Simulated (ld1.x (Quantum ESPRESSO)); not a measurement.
**A TM potential for rubidium, from input to tests**

Aim: build the potential from the settings below, then test how well it stands in for the atom: other configurations, scattering, ghost states and the plane-wave cutoff that it needs.

Method: ld1.x (Quantum ESPRESSO) 7.5, LDA (PW92), scalar-relativistic.

## 1. The atom and the settings

Typed settings, in words:

| Item | Value |
| --- | --- |
| element | rubidium (Rb, Z = 37) |
| type | norm-conserving Troullier–Martins (Kleinman–Bylander form) |
| frozen core | [Kr] |
| valence charge | 1 |
| reference configuration | 4d0 5s0 5p1 |
| partial waves | 5p (bound): rc 3.55 bohr; 4d (bound, empty): rc 4.20 bohr; 5s (bound, empty): rc 3.95 bohr |
| local potential | the s channel |
| core correction | not asked for |

## 2. Generation

Rb.in

```
 &input
   title='Rb', zed=37., rel=1, dft='PW', iswitch=3,
   config='[Kr] 4d0 5s0 5p1',
   nld=3, rlderiv=4.55, eminld=-2.0, emaxld=5.0, deld=0.02
 /
 &inputp
   pseudotype=2, tm=.true., lloc=0,
   nlcc=.false.,
   file_pseudopw='Rb.UPF', file_wfcaegen='ae.wfc', file_wfcncgen='nc.wfc', file_beta='beta', file_chi='chi'
 /
3
5P  2  1   1.00   0.00  3.55  3.55  0.0
4D  3  2   0.00   0.00  4.20  4.20  0.0
5S  1  0   0.00   0.00  3.95  3.95  0.0
 &test
   configts(1)='4d0 5s0 5p1'
 /
```

The run is started by

```sh
$ ld1.x < Rb.in > Rb.out
```

What the program wrote to Rb.out (without the banner and most projector matrices):

```text
     Program LD1 v.7.5
     --------------------------- All-electron run ----------------------------

     Rb
     scalar relativistic calculation

     atomic number is 37.00
     dft =PW   lsd =0 sic =0 latt =0  beta=0.20 tr2=1.0E-14
     Exchange-correlation= PW
                           (   1   4   0   0   0   0   0)
     mesh =1219 r(mesh) = 100.89517 a.u. xmin = -7.00 dx = 0.01250
     1 Ry =  13.60569312 eV, c = 137.03599908

     n l     nl                  e(Ry)          e(Ha)          e(eV)
     1 0     1S 1( 2.00)     -1103.3292      -551.6646    -15011.5580
     2 0     2S 1( 2.00)      -147.5082       -73.7541     -2006.9513
     2 1     2P 1( 6.00)      -130.8950       -65.4475     -1780.9178
     3 0     3S 1( 2.00)       -21.9375       -10.9687      -298.4748
     3 1     3P 1( 6.00)       -16.6103        -8.3052      -225.9949
     4 0     4S 1( 2.00)        -2.4576        -1.2288       -33.4380
     4 1     4P 1( 6.00)        -1.2838        -0.6419       -17.4676
     3 2     3D 1(10.00)        -7.7680        -3.8840      -105.6890
     4 2     4D 1( 0.00)        -0.0501        -0.0250        -0.6811
     5 0     5S 1( 0.00)        -0.2238        -0.1119        -3.0448
     5 1     5P 1( 1.00)        -0.1007        -0.0503        -1.3701

     final scf error:  7.3E-15 reached in  27 iterations

     Etot =   -5955.172783 Ry,   -2977.586392 Ha,  -81024.253382 eV

     Ekin =    6097.077331 Ry,    3048.538666 Ha,   82954.963119 eV
     Encl =  -14355.482222 Ry,   -7177.741111 Ha, -195316.285751 eV
     Eh   =    2497.283797 Ry,    1248.641899 Ha,   33977.276983 eV
     Exc  =    -194.051689 Ry,     -97.025845 Ha,   -2640.207734 eV

     normalization and overlap integrals

     s(1S/1S) =  1.000000  <r> =   0.0403  <r2> =    0.0022  r(max) =   0.0264
     s(2S/2S) =  1.000000  <r> =   0.1781  <r2> =    0.0374  r(max) =   0.1498
     s(2P/2P) =  1.000000  <r> =   0.1552  <r2> =    0.0295  r(max) =   0.1196
     s(3S/3S) =  1.000000  <r> =   0.5116  <r2> =    0.3008  r(max) =   0.4500
     s(3P/3P) =  1.000000  <r> =   0.5195  <r2> =    0.3156  r(max) =   0.4444
     s(4S/4S) =  1.000000  <r> =   1.4516  <r2> =    2.4061  r(max) =   1.2543
     s(4P/4P) =  1.000000  <r> =   1.7198  <r2> =    3.4362  r(max) =   1.4213
     s(3D/3D) =  1.000000  <r> =   0.5257  <r2> =    0.3388  r(max) =   0.3922
     s(4D/4D) =  1.000000  <r> =   6.4198  <r2> =   52.9623  r(max) =   4.5452
     s(5S/5S) =  1.000000  <r> =   4.9840  <r2> =   28.6001  r(max) =   4.1127
     s(5P/5P) =  1.000000  <r> =   7.1159  <r2> =   57.9079  r(max) =   6.0592

     ------------------------ End of All-electron run ------------------------

     --------------------- Generating NC pseudopotential ---------------------

      Generating local pot.: lloc=0, matching radius rcloc =   3.9500

      Wfc   5P  rcut= 3.540  Using Troullier-Martins method

      Wfc   4D  rcut= 4.217  Using Troullier-Martins method

     ------------------- End of pseudopotential generation -------------------

     [... the all-electron block is printed once more ...]


     Computing logarithmic derivative in   4.57383
     Computing logarithmic derivative in   4.57383
     Computing the partial wave expansion
       no projector for channel:   0
     R is outside the sphere for l=    1 j= 0.00
     R is outside the sphere for l=    2 j= 0.00

     ---------------------- Testing the pseudopotential ----------------------

     Rb
     scalar relativistic calculation

     atomic number is 37.00   valence charge is  1.00
     dft =PW   lsd =0 sic =0 latt =0  beta=0.20 tr2=1.0E-14
     mesh =1219 r(mesh) = 100.89517 xmin = -7.00 dx = 0.01250

     n l     nl             e AE (Ry)        e PS (Ry)    De AE-PS (Ry)
     3 2     4D   1( 0.00)       -0.05006       -0.05006       -0.00000
     1 0     5S   1( 0.00)       -0.22379       -0.22379        0.00000
     2 1     5P   1( 1.00)       -0.10070       -0.10070       -0.00000

     eps = 1.0E-15  iter =  3

     Etot =   -5955.172783 Ry,   -2977.586392 Ha,  -81024.253382 eV
     Etotps =    -0.190557 Ry,      -0.095279 Ha,      -2.592664 eV

     Ekin =       0.127704 Ry,       0.063852 Ha,       1.737505 eV
     Encl =      -0.311304 Ry,      -0.155652 Ha,      -4.235508 eV
     Ehrt =       0.126766 Ry,       0.063383 Ha,       1.724740 eV
     Ecxc =      -0.123181 Ry,      -0.061591 Ha,      -1.675967 eV
     Epseu=      -0.010542 Ry,      -0.005271 Ha,      -0.143434 eV

     ---------------------- End of pseudopotential test ----------------------
```

It took 1.4 s on 1 thread of Neoverse-V1, shared host. This counts the later configuration tests of the new file too.

All-electron and pseudo partial waves u(r) = r·R(r), from the program's wave files:

```tsv
r (bohr)	5s AE	5s PS	5p AE	5p PS
0.210	0.0016	0.0108	0.0178	0.0057
0.420	0.1227	0.0223	0.0781	0.0212
0.630	-0.0207	0.0350	0.0004	0.0428
0.840	-0.1631	0.0499	-0.0865	0.0651
1.050	-0.2195	0.0676	-0.1376	0.0834
1.260	-0.1998	0.0890	-0.1514	0.0951
1.470	-0.1329	0.1149	-0.1374	0.1003
1.680	-0.0436	0.1460	-0.1055	0.1014
1.890	0.0515	0.1824	-0.0637	0.1014
2.100	0.1424	0.2237	-0.0173	0.1033
2.310	0.2238	0.2684	0.0302	0.1094
2.520	0.2934	0.3144	0.0764	0.1216
2.730	0.3507	0.3586	0.1201	0.1409
2.940	0.3962	0.3983	0.1605	0.1673
3.150	0.4309	0.4311	0.1974	0.1985
3.360	0.4561	0.4560	0.2306	0.2306
3.570	0.4732	0.4732	0.2603	0.2603
3.780	0.4835	0.4835	0.2866	0.2866
3.990	0.4882	0.4882	0.3098	0.3098
4.200	0.4882	0.4882	0.3301	0.3301
4.410	0.4842	0.4842	0.3476	0.3476
4.620	0.4772	0.4772	0.3625	0.3625
4.830	0.4675	0.4675	0.3749	0.3749
5.040	0.4556	0.4556	0.3851	0.3851
5.250	0.4420	0.4420	0.3930	0.3930
5.460	0.4271	0.4271	0.3989	0.3989
```

## 3. Transferability test

Rb.test.in

```
 &input
   title='Rb', zed=37., rel=1, dft='PW', iswitch=2,
   config='[Kr] 4d0 5s0 5p1'
 /
 &test
   file_pseudo='Rb.UPF', nconf=7,
   configts(1)='4d0 5s0 5p1',
   configts(2)='4d0 5s1 5p0',
   configts(3)='4d0 5s0.5 5p0',
   configts(4)='4d1 5s0 5p0',
   configts(5)='4d0.5 5s0.5 5p0',
   configts(6)='4d0 5s0 5p1', lsdts(6)=1,
   configts(7)='4d0 5s1 5p0', lsdts(7)=1
 /
```

The run is started by

```sh
$ ld1.x < Rb.test.in > Rb.test.out
```

Rb.test.out, the pseudopotential blocks:

```text
     ---------------------- Testing the pseudopotential ----------------------

     Rb
     scalar relativistic calculation

     atomic number is 37.00   valence charge is  1.00
     dft =PW   lsd =0 sic =0 latt =0  beta=0.20 tr2=1.0E-14
     mesh =1219 r(mesh) = 100.89517 xmin = -7.00 dx = 0.01250

     n l     nl             e AE (Ry)        e PS (Ry)    De AE-PS (Ry)
     3 2     4D   1( 0.00)       -0.05006       -0.05006       -0.00000
     1 0     5S   1( 0.00)       -0.22379       -0.22379        0.00000
     2 1     5P   1( 1.00)       -0.10070       -0.10070       -0.00000

     eps = 1.2E-16  iter =  3

     Etot =   -5955.172783 Ry,   -2977.586392 Ha,  -81024.253382 eV
     Etotps =    -0.190557 Ry,      -0.095279 Ha,      -2.592665 eV

     Ekin =       0.127704 Ry,       0.063852 Ha,       1.737504 eV
     Encl =      -0.311304 Ry,      -0.155652 Ha,      -4.235508 eV
     Ehrt =       0.126766 Ry,       0.063383 Ha,       1.724740 eV
     Ecxc =      -0.123181 Ry,      -0.061591 Ha,      -1.675967 eV
     Epseu=      -0.010542 Ry,      -0.005271 Ha,      -0.143434 eV

     ---------------------- End of pseudopotential test ----------------------

     ---------------------- Testing the pseudopotential ----------------------

     Rb
     [...]
     n l     nl             e AE (Ry)        e PS (Ry)    De AE-PS (Ry)
     3 2     4D   1( 0.00)       -0.00187       -0.00244        0.00056
     1 0     5S   1( 1.00)       -0.17367       -0.18547        0.01180  !
     2 1     5P   1( 0.00)       -0.05769       -0.05467       -0.00302

     eps = 5.8E-15  iter =  7

     Etot =   -5955.291706 Ry,   -2977.645853 Ha,  -81025.871407 eV
     Etotps =    -0.318796 Ry,      -0.159398 Ha,      -4.337447 eV
     dEtot_ae =      -0.118923 Ry
     dEtot_ps =      -0.128239 Ry,   Delta E=       0.009317 Ry

     [...]
     ---------------------- End of pseudopotential test ----------------------

     ---------------------- Testing the pseudopotential ----------------------

     Rb
     [...]
     n l     nl             e AE (Ry)        e PS (Ry)    De AE-PS (Ry)
     3 2     4D   1( 0.00)       -0.13013       -0.14589        0.01576  !
     1 0     5S   1( 0.50)       -0.31521       -0.32714        0.01193  !
     2 1     5P   1( 0.00)       -0.17059       -0.17085        0.00026

     eps = 5.5E-16  iter =  7

     Etot =   -5955.169869 Ry,   -2977.584934 Ha,  -81024.213730 eV
     Etotps =    -0.190494 Ry,      -0.095247 Ha,      -2.591805 eV
     dEtot_ae =       0.002914 Ry
     dEtot_ps =       0.000063 Ry,   Delta E=       0.002851 Ry

     [...]
     ---------------------- End of pseudopotential test ----------------------

     ---------------------- Testing the pseudopotential ----------------------

     Rb
     [...]
     n l     nl             e AE (Ry)        e PS (Ry)    De AE-PS (Ry)
     3 2     4D   1( 1.00)       -0.04655       -0.04258       -0.00397
     1 0     5S   1( 0.00)       -0.21658       -0.20681       -0.00976  !
     2 1     5P   1( 0.00)       -0.09735       -0.08134       -0.01600  !

     eps = 3.3E-15  iter = 21

     Etot =   -5955.121581 Ry,   -2977.560790 Ha,  -81023.556734 eV
     Etotps =    -0.148439 Ry,      -0.074219 Ha,      -2.019613 eV
     dEtot_ae =       0.051203 Ry
     dEtot_ps =       0.042119 Ry,   Delta E=       0.009084 Ry

     [...]
     ---------------------- End of pseudopotential test ----------------------

     ---------------------- Testing the pseudopotential ----------------------

     Rb
     [...]
     n l     nl             e AE (Ry)        e PS (Ry)    De AE-PS (Ry)
     3 2     4D   1( 0.50)       -0.03184       -0.03074       -0.00110
     1 0     5S   1( 0.50)       -0.20222       -0.20113       -0.00109
     2 1     5P   1( 0.00)       -0.08392       -0.07267       -0.01125  !

     eps = 8.7E-15  iter = 15

     Etot =   -5955.206748 Ry,   -2977.603374 Ha,  -81024.715494 eV
     Etotps =    -0.232152 Ry,      -0.116076 Ha,      -3.158583 eV
     dEtot_ae =      -0.033965 Ry
     dEtot_ps =      -0.041594 Ry,   Delta E=       0.007630 Ry

     [...]
     ---------------------- End of pseudopotential test ----------------------

     ---------------------- Testing the pseudopotential ----------------------

     Rb
     [...]
     n l     nl             e AE (Ry)        e PS (Ry)    De AE-PS (Ry)
     3 2     4D   1( 0.00)       -0.05612       -0.05889        0.00278
     1 0     5S   1( 0.00)       -0.23260       -0.23573        0.00313
     2 1     5P   1( 1.00)       -0.10923       -0.10972        0.00048
     3 2     4D   2( 0.00)       -0.03080       -0.01909       -0.01171  !
     1 0     5S   2( 0.00)       -0.20100       -0.18225       -0.01875  !
     2 1     5P   2( 0.00)       -0.07741       -0.06877       -0.00864  !

     eps = 6.5E-15  iter =  7

     Etot =   -5955.179577 Ry,   -2977.589788 Ha,  -81024.345813 eV
     Etotps =    -0.198136 Ry,      -0.099068 Ha,      -2.695784 eV
     dEtot_ae =      -0.006794 Ry
     dEtot_ps =      -0.007579 Ry,   Delta E=       0.000786 Ry

     [...]
     ---------------------- End of pseudopotential test ----------------------

     ---------------------- Testing the pseudopotential ----------------------

     Rb
     [...]
     n l     nl             e AE (Ry)        e PS (Ry)    De AE-PS (Ry)
     3 2     4D   1( 0.00)       -0.00818       -0.01063        0.00245
     1 0     5S   1( 1.00)       -0.18716       -0.20298        0.01582  !
     2 1     5P   1( 0.00)       -0.06603       -0.06282       -0.00321
     3 2     4D   2( 0.00)        0.00000        0.00000        0.00000
     1 0     5S   2( 0.00)       -0.14601       -0.12763       -0.01838  !
     2 1     5P   2( 0.00)       -0.03748       -0.02474       -0.01274  !

     eps = 2.4E-15  iter =  9

     Etot =   -5955.301295 Ry,   -2977.650648 Ha,  -81026.001878 eV
     Etotps =    -0.332528 Ry,      -0.166264 Ha,      -4.524277 eV
     dEtot_ae =      -0.128512 Ry
     dEtot_ps =      -0.141971 Ry,   Delta E=       0.013459 Ry

     [...]
     ---------------------- End of pseudopotential test ----------------------
```

The tests as a table, with energies relative to 4d0 5s0 5p1. Spin-polarised rows fill open shells by Hund's rule and count from the unpolarised reference.

| valence configuration | charge | ΔE all-electron (eV) | error AE − PS (meV) |
| --- | --- | --- | --- |
| 4d0 5s1 5p0 | 0 | -1.618 | +127 |
| 4d0 5s0.5 5p0 | +0.5 | 0.040 | +39 |
| 4d1 5s0 5p0 | 0 | 0.697 | +124 |
| 4d0.5 5s0.5 5p0 | 0 | -0.462 | +104 |
| 4d0 5s0 5p1 (spin-polarised) | 0 | -0.092 | +11 |
| 4d0 5s1 5p0 (spin-polarised) | 0 | -1.748 | +183 |

## 4. Scattering by logarithmic derivatives

Taken from the files of the generation run. The phase is arctan(r·u′/u) with u = r·R, unwrapped, with energies in Ry. A pole is an energy at which the radial function vanishes at the test radius. The pseudo phase is shifted by a multiple of π to meet the all-electron one at the reference energy. Levels narrower than the energy grid can be missing from the poles. The last column is the largest difference on the grid between −1 and +1 Ry.

```tsv
channel	radius (bohr)	reference (Ry)	poles AE	poles PS	window around the reference with phases within 0.05 rad (Ry)	largest difference near zero (rad)
s	4.57	-0.22	0.36, 3.11	0.34, 2.19, 4.50	below 0.8	0.065
p	4.57	-0.10	-1.27, 0.88, 3.75	0.75, 3.73	-1.2 to 0.9	0.048
d	4.57	-0.05	0.23, 1.99, 4.99	0.24, 2.60	below 0.5	0.507
```

Phases (rad) along the scan:

```tsv
E (Ry)	d AE	d PS	p AE	p PS
-2.00	1.415	1.415	1.403	-1.735
-1.52	1.391	1.391	1.366	-1.762
-1.04	1.351	1.352	-1.792	-1.809
-0.56	1.261	1.263	-1.908	-1.915
-0.08	0.350	0.350	-2.484	-2.485
0.40	-1.730	-1.702	-4.451	-4.486
0.88	-2.672	-2.165	-4.713	-4.761
1.36	-4.490	-4.205	-4.841	-4.968
1.84	-4.680	-4.574	-5.103	-6.388
2.32	-4.775	-4.676	-7.205	-7.609
2.80	-4.904	-4.735	-7.698	-7.756
3.28	-5.792	-4.788	-7.800	-7.817
3.76	-7.613	-4.862	-7.855	-7.856
4.24	-7.769	-5.060	-7.901	-7.889
4.72	-7.830	-6.808	-7.960	-7.923
```

## 5. Plane-wave convergence, by spherical Bessel functions

This step uses the generator's waves and projectors in a separate script. Basis: spherical Bessel functions vanishing at 20 bohr, q² up to the cutoff; potential fixed at the reference.

All-electron valence levels (Ry): 5p -0.1007, 4d -0.0501, 5s -0.2238. The lowest levels of each channel (Ry) by cutoff; the last column sums, over occupied levels, occupation times the distance from the level at 400 Ry. A positive value at high cutoff is not a bound level.

```tsv
cutoff (Ry)	p #1	p #2	d #1	s #1	f #1	Σ f·Δε (mRy)
6	-6.1147	-0.0956	-0.0425	-0.2233	0.0518	4.9
8	-7.8849	-0.0994	-0.0489	-0.2237	0.0518	1.1
10	-8.4344	-0.1003	-0.0496	-0.2238	0.0518	0.2
12	-8.5149	-0.1004	-0.0496	-0.2238	0.0518	0.1
15	-8.5268	-0.1005	-0.0496	-0.2238	0.0518	0.1
400	-8.5939	-0.1005	-0.0496	-0.2238	0.0518	0.0
```

The sum stays within 10 mRy from 6 Ry or less and within 1 mRy from 10 Ry. The sum leaves out empty levels, which can need more. Ghost test: ghost state, bound below the all-electron valence or empty levels of the same l: p at -116.9 eV.

## 6. Results

| quantity | value |
| --- | --- |
| cutoffs for 10 and 1 mRy, occupied levels | 6 Ry or less and 10 Ry |
| bound ghosts | p at -116.93 eV |
| largest test error (AE − PS), unpolarised tests | +127 meV, for 4d0 5s1 5p0 |
| largest phase difference near zero energy, channels read | 0.507 rad |

In words: A bound ghost (p) makes it unfit for use: electrons can fall into a state that the atom doesn't have. By its cutoff, 6 Ry or less for the looser tolerance, it is soft on the atom at that tolerance. Near zero energy the largest phase difference among the channels read is 0.51 rad, in the d channel. These are tests on the free atom; a crystal test is still owed.
